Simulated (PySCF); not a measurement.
# Mn···CN: magnetic exchange

Wanted: magnetic exchange for Mn···CN.

Programs: PySCF 2.14.0, with routines of our own; each step states its level. All values are computed. Atoms count from 0.

## 1. The system as given

3 atoms, charge 0, high-spin multiplicity 7; geometry from: GFN2-xTB fragments, placed rigidly.

The system (radical pair): Mn···CN. The radical centres are 2.71 Å apart; the spin sites are atom 0 (5 unpaired) and atoms 1, 2 (1 unpaired).

## 2. Magnetic exchange: CASSCF and SC-NEVPT2/def2-TZVP (6,6)

What the job is given:

```
{"job": {"kind": "cas", "basis": "def2-TZVP", "active": "magnetic", "zfs": false}, "charge": 0, "high_spin_multiplicity": 7, "spin_sites": [[[0], 5], [[1, 2], 1]]}
Mn    -0.933300     0.000000    -1.926600
C      0.466700     0.000000     0.395400
N      0.466700    -0.000000     1.531200
```

With the program's defaults for keys left out, this is: CASSCF and SC-NEVPT2/def2-TZVP spin states, gas phase.

Run with:

```bash
$ OMP_NUM_THREADS=1 python exch_run.py task.json out
```

The driver reads the jobs from task.json and runs them one after another.

Output:

```text
start orbitals: natural orbitals of the high-spin HF determinant (not converged)
active space: 6 electrons in 6 orbitals, 16 closed; orbitals optimised for multiplicities 7 5
macro   0  E = -1241.9416536666  dE =  0.000e+00  |g| = 4.895e-01
macro   1  E = -1241.9627392550  dE = -2.109e-02  |g| = 2.985e-01
macro   2  E = -1241.9672855328  dE = -4.546e-03  |g| = 7.677e-02
macro   3  E = -1241.9679551973  dE = -6.697e-04  |g| = 3.396e-02
macro   4  E = -1241.9683945182  dE = -4.393e-04  |g| = 2.657e-02
macro   5  E = -1241.9716515824  dE = -3.257e-03  |g| = 1.485e-01
macro   6  E = -1241.9713369388  step rejected
macro   7  E = -1241.9725451640  dE = -8.936e-04  |g| = 1.943e-01
macro   8  E = -1241.9762945729  dE = -3.749e-03  |g| = 3.445e-01
macro   9  E = -1242.0345678369  dE = -5.827e-02  |g| = 2.036e-01
macro  10  E = -1242.1121347329  dE = -7.757e-02  |g| = 5.866e-01
macro  11  E = -1242.0867326321  step rejected
macro  12  E = -1242.1225423934  dE = -1.041e-02  |g| = 4.998e-01
macro  13  E = -1242.1515610716  dE = -2.902e-02  |g| = 3.281e-01
macro  14  E = -1242.1573013887  dE = -5.740e-03  |g| = 6.906e-02
macro  15  E = -1242.1580139272  dE = -7.125e-04  |g| = 4.973e-02
macro  16  E = -1242.1582554061  dE = -2.415e-04  |g| = 1.947e-02
macro  17  E = -1242.1583200423  dE = -6.464e-05  |g| = 8.202e-03
macro  18  E = -1242.1583391455  dE = -1.910e-05  |g| = 3.474e-03
macro  19  E = -1242.1583419880  dE = -2.842e-06  |g| = 1.572e-03
macro  20  E = -1242.1583427704  dE = -7.824e-07  |g| = 6.593e-04
macro  21  E = -1242.1583429050  dE = -1.346e-07  |g| = 3.504e-04
macro  22  E = -1242.1583429329  dE = -2.793e-08  |g| = 1.326e-04
CASSCF converged, mean energy = -1242.1583429329
2S+1 = 7  root 0  E(CAS) = -1242.17820006  E(NEVPT2) = -1242.82548109  occupations 1.000 1.000 1.000 1.000 1.000 1.000
2S+1 = 5  root 0  E(CAS) = -1242.13848580  E(NEVPT2) = -1242.78886167  occupations 1.095 1.000 1.000 1.000 1.000 0.905
```

Wall time 13 s (1 thread of Arm Neoverse N1, shared host); peak memory 0.25 GiB.

J and the spin gap of this run are not to be taken as properties: the high-spin state holds 5.99 and 0.01 unpaired electrons on sites meant for 5 and 1.

Mulliken spin populations of the high-spin state:

| atom | value (e) |
| --- | --- |
| Mn0 | 5.99 |
| C1 | 0.02 |
| N2 | 0.00 |

## 3. Magnetic exchange: HF/def2-TZVP

What the job is given:

```
{"job": {"kind": "bs", "xc": "HF", "basis": "def2-TZVP", "rks": false}, "charge": 0, "high_spin_multiplicity": 7, "spin_sites": [[[0], 5], [[1, 2], 1]]}
Mn    -0.933300     0.000000    -1.926600
C      0.466700     0.000000     0.395400
N      0.466700    -0.000000     1.531200
```

With the program's defaults for keys left out, this is: HF/def2-TZVP high-spin and broken-symmetry single points, gas phase.

Output:

```text
high-spin state, multiplicity 7
final grid: 35456 points
cycle   1  E = -1231.7527543767  dE =  8.659e+00  |g| = 3.574e+00  |ddm| = 6.830e+01
cycle   2  E = -1188.3788969848  dE =  4.337e+01  |g| = 1.016e+01  |ddm| = 6.837e+01
cycle   3  E = -1214.2172649206  dE = -2.584e+01  |g| = 7.697e+00  |ddm| = 3.660e+00
cycle   4  E = -1224.7705772014  dE = -1.055e+01  |g| = 6.410e+00  |ddm| = 1.767e+00
cycle   5  E = -1226.8073299797  dE = -2.037e+00  |g| = 5.692e+00  |ddm| = 4.616e-01
cycle   6  E = -1234.4189311603  dE = -7.612e+00  |g| = 3.979e+00  |ddm| = 1.069e+00
cycle   7  E = -1235.2320518756  dE = -8.131e-01  |g| = 3.559e+00  |ddm| = 2.792e-01
cycle   8  E = -1241.2725127282  dE = -6.040e+00  |g| = 1.211e+00  |ddm| = 1.319e+00
cycle   9  E = -1241.7410186387  dE = -4.685e-01  |g| = 6.584e-01  |ddm| = 5.597e-01
cycle  10  E = -1241.9007488444  dE = -1.597e-01  |g| = 2.608e-01  |ddm| = 3.941e-01
[... 15 cycles left out ...]
cycle  26  E = -1241.9421968428  dE =  1.135e-04  |g| = 5.157e-03  |ddm| = 1.550e-02
cycle  27  E = -1241.9421531170  dE =  4.373e-05  |g| = 5.040e-03  |ddm| = 2.818e-02
cycle  28  E = -1241.9421361166  dE =  1.700e-05  |g| = 4.839e-03  |ddm| = 9.639e-03
cycle  29  E = -1241.9422867098  dE = -1.506e-04  |g| = 4.469e-03  |ddm| = 2.277e-02
cycle  30  E = -1241.9422616078  dE =  2.510e-05  |g| = 4.539e-03  |ddm| = 2.591e-02
cycle  31  E = -1241.9423136342  dE = -5.203e-05  |g| = 4.450e-03  |ddm| = 7.526e-03
cycle  32  E = -1241.9422052577  dE =  1.084e-04  |g| = 4.466e-03  |ddm| = 1.247e-02
cycle  33  E = -1241.9421182459  dE =  8.701e-05  |g| = 3.709e-03  |ddm| = 1.525e-02
cycle  34  E = -1241.9419756904  dE =  1.426e-04  |g| = 2.540e-03  |ddm| = 3.508e-02
cycle  35  E = -1241.9419369092  dE =  3.878e-05  |g| = 1.905e-03  |ddm| = 2.627e-02
SCF not converged, last energy = -1241.9419369092
restart with level shift 0.3
final grid: 35456 points
cycle   1  E = -1241.9419445800  dE = -7.671e-06  |g| = 1.680e-03  |ddm| = 2.268e-03
cycle   2  E = -1241.9419522184  dE = -7.638e-06  |g| = 1.574e-03  |ddm| = 2.067e-03
cycle   3  E = -1241.9419592499  dE = -7.032e-06  |g| = 1.556e-03  |ddm| = 1.842e-03
cycle   4  E = -1241.9419650478  dE = -5.798e-06  |g| = 1.601e-03  |ddm| = 1.498e-03
cycle   5  E = -1241.9419599689  dE =  5.079e-06  |g| = 1.538e-03  |ddm| = 1.860e-03
cycle   6  E = -1241.9419542233  dE =  5.746e-06  |g| = 1.455e-03  |ddm| = 1.914e-03
cycle   7  E = -1241.9419507406  dE =  3.483e-06  |g| = 1.369e-03  |ddm| = 2.108e-03
cycle   8  E = -1241.9419510161  dE = -2.755e-07  |g| = 1.265e-03  |ddm| = 2.482e-03
cycle   9  E = -1241.9419552254  dE = -4.209e-06  |g| = 1.163e-03  |ddm| = 3.177e-03
cycle  10  E = -1241.9419615035  dE = -6.278e-06  |g| = 1.072e-03  |ddm| = 3.652e-03
...
cycle  60  E = -1241.9420417283  dE = -5.169e-06  |g| = 6.254e-04  |ddm| = 4.428e-03
cycle  61  E = -1241.9420440821  dE = -2.354e-06  |g| = 5.107e-04  |ddm| = 1.931e-03
cycle  62  E = -1241.9420472500  dE = -3.168e-06  |g| = 5.246e-04  |ddm| = 2.674e-03
cycle  63  E = -1241.9420541610  dE = -6.911e-06  |g| = 7.528e-04  |ddm| = 6.118e-03
cycle  64  E = -1241.9420575377  dE = -3.377e-06  |g| = 5.660e-04  |ddm| = 2.923e-03
cycle  65  E = -1241.9420564929  dE =  1.045e-06  |g| = 5.332e-04  |ddm| = 1.143e-03
cycle  66  E = -1241.9420591248  dE = -2.632e-06  |g| = 5.248e-04  |ddm| = 2.464e-03
cycle  67  E = -1241.9420592282  dE = -1.034e-07  |g| = 4.956e-04  |ddm| = 3.207e-04
cycle  68  E = -1241.9420596686  dE = -4.404e-07  |g| = 4.843e-04  |ddm| = 6.017e-04
cycle  69  E = -1241.9420593523  dE =  3.163e-07  |g| = 5.053e-04  |ddm| = 4.561e-04
cycle  70  E = -1241.9420594135  dE = -6.121e-08  |g| = 4.997e-04  |ddm| = 3.114e-04
SCF not converged, last energy = -1241.9420594135

broken-symmetry state, M_S = 2, start: spins of the second site flipped
final grid: 35456 points
cycle   1  E = -1241.9342015823  dE = -1.854e-02  |g| = 5.101e-02  |ddm| = 1.581e-01
cycle   2  E = -1241.9421705889  dE = -7.969e-03  |g| = 3.630e-02  |ddm| = 1.539e-01
cycle   3  E = -1241.9525091927  dE = -1.034e-02  |g| = 4.337e-02  |ddm| = 2.207e-01
cycle   4  E = -1241.9516339160  dE =  8.753e-04  |g| = 4.249e-02  |ddm| = 1.784e-02
cycle   5  E = -1241.9437040393  dE =  7.930e-03  |g| = 3.616e-02  |ddm| = 1.902e-01
cycle   6  E = -1241.9383506717  dE =  5.353e-03  |g| = 3.598e-02  |ddm| = 1.953e-01
cycle   7  E = -1241.9378220557  dE =  5.286e-04  |g| = 3.362e-02  |ddm| = 3.531e-02
cycle   8  E = -1241.9373518908  dE =  4.702e-04  |g| = 1.807e-02  |ddm| = 1.444e-01
cycle   9  E = -1241.9376432772  dE = -2.914e-04  |g| = 2.125e-02  |ddm| = 1.113e-01
cycle  10  E = -1241.9380733661  dE = -4.301e-04  |g| = 5.455e-03  |ddm| = 8.756e-02
[... 15 cycles left out ...]
cycle  26  E = -1241.9381175817  dE = -3.033e-07  |g| = 6.060e-04  |ddm| = 3.053e-03
cycle  27  E = -1241.9381195804  dE = -1.999e-06  |g| = 5.622e-04  |ddm| = 3.438e-03
cycle  28  E = -1241.9381203930  dE = -8.126e-07  |g| = 5.297e-04  |ddm| = 2.394e-03
cycle  29  E = -1241.9381211696  dE = -7.766e-07  |g| = 5.310e-04  |ddm| = 1.102e-03
cycle  30  E = -1241.9381217280  dE = -5.585e-07  |g| = 5.407e-04  |ddm| = 8.845e-04
cycle  31  E = -1241.9381211429  dE =  5.851e-07  |g| = 5.256e-04  |ddm| = 8.827e-04
cycle  32  E = -1241.9381206878  dE =  4.550e-07  |g| = 4.945e-04  |ddm| = 2.123e-03
cycle  33  E = -1241.9381224736  dE = -1.786e-06  |g| = 4.755e-04  |ddm| = 1.916e-03
cycle  34  E = -1241.9381254741  dE = -3.000e-06  |g| = 4.586e-04  |ddm| = 3.213e-03
cycle  35  E = -1241.9381273072  dE = -1.833e-06  |g| = 4.524e-04  |ddm| = 1.928e-03
SCF not converged, last energy = -1241.9381273072
restart with level shift 0.3
final grid: 35456 points
cycle   1  E = -1241.9296822719  dE = -1.402e-02  |g| = 6.063e-02  |ddm| = 9.584e-02
cycle   2  E = -1241.9345631986  dE = -4.881e-03  |g| = 3.915e-02  |ddm| = 6.145e-02
cycle   3  E = -1241.9382419644  dE = -3.679e-03  |g| = 2.615e-02  |ddm| = 6.609e-02
cycle   4  E = -1241.9405332190  dE = -2.291e-03  |g| = 2.111e-02  |ddm| = 5.639e-02
cycle   5  E = -1241.9423263240  dE = -1.793e-03  |g| = 1.898e-02  |ddm| = 5.107e-02
cycle   6  E = -1241.9436782711  dE = -1.352e-03  |g| = 2.022e-02  |ddm| = 4.091e-02
cycle   7  E = -1241.9437039803  dE = -2.571e-05  |g| = 2.260e-02  |ddm| = 1.411e-02
cycle   8  E = -1241.9431529529  dE =  5.510e-04  |g| = 2.314e-02  |ddm| = 1.573e-02
cycle   9  E = -1241.9418892649  dE =  1.264e-03  |g| = 2.396e-02  |ddm| = 3.647e-02
cycle  10  E = -1241.9409483459  dE =  9.409e-04  |g| = 2.229e-02  |ddm| = 3.059e-02
...
cycle  60  E = -1241.9379231422  dE = -2.767e-05  |g| = 4.788e-03  |ddm| = 4.044e-03
cycle  61  E = -1241.9379238497  dE = -7.075e-07  |g| = 4.908e-03  |ddm| = 2.654e-03
cycle  62  E = -1241.9379390495  dE = -1.520e-05  |g| = 4.929e-03  |ddm| = 2.011e-03
cycle  63  E = -1241.9379249693  dE =  1.408e-05  |g| = 4.923e-03  |ddm| = 5.878e-03
cycle  64  E = -1241.9379115463  dE =  1.342e-05  |g| = 4.828e-03  |ddm| = 4.745e-03
cycle  65  E = -1241.9378983207  dE =  1.323e-05  |g| = 4.780e-03  |ddm| = 8.479e-03
cycle  66  E = -1241.9378838957  dE =  1.443e-05  |g| = 4.777e-03  |ddm| = 1.266e-02
cycle  67  E = -1241.9378710821  dE =  1.281e-05  |g| = 4.568e-03  |ddm| = 3.471e-03
cycle  68  E = -1241.9378695376  dE =  1.544e-06  |g| = 4.448e-03  |ddm| = 4.716e-03
cycle  69  E = -1241.9379098658  dE = -4.033e-05  |g| = 4.305e-03  |ddm| = 1.050e-02
cycle  70  E = -1241.9379642751  dE = -5.441e-05  |g| = 4.229e-03  |ddm| = 1.271e-02
SCF not converged, last energy = -1241.9379642751

<S^2> high spin = 12.1039, broken symmetry = 7.0509
E(HS) - E(BS) = -898.78 cm-1
J_noodleman = 179.76 cm-1
J_unprojected = 149.80 cm-1
J_yamaguchi = 177.87 cm-1
```

Wall time 10 s (1 thread of Arm Neoverse N1, shared host); peak memory 0.26 GiB.

Diagnosis: the SCF of the high-spin and the broken-symmetry state did not converge, so J is no result here.

(Part 1 of 2 ends here.)
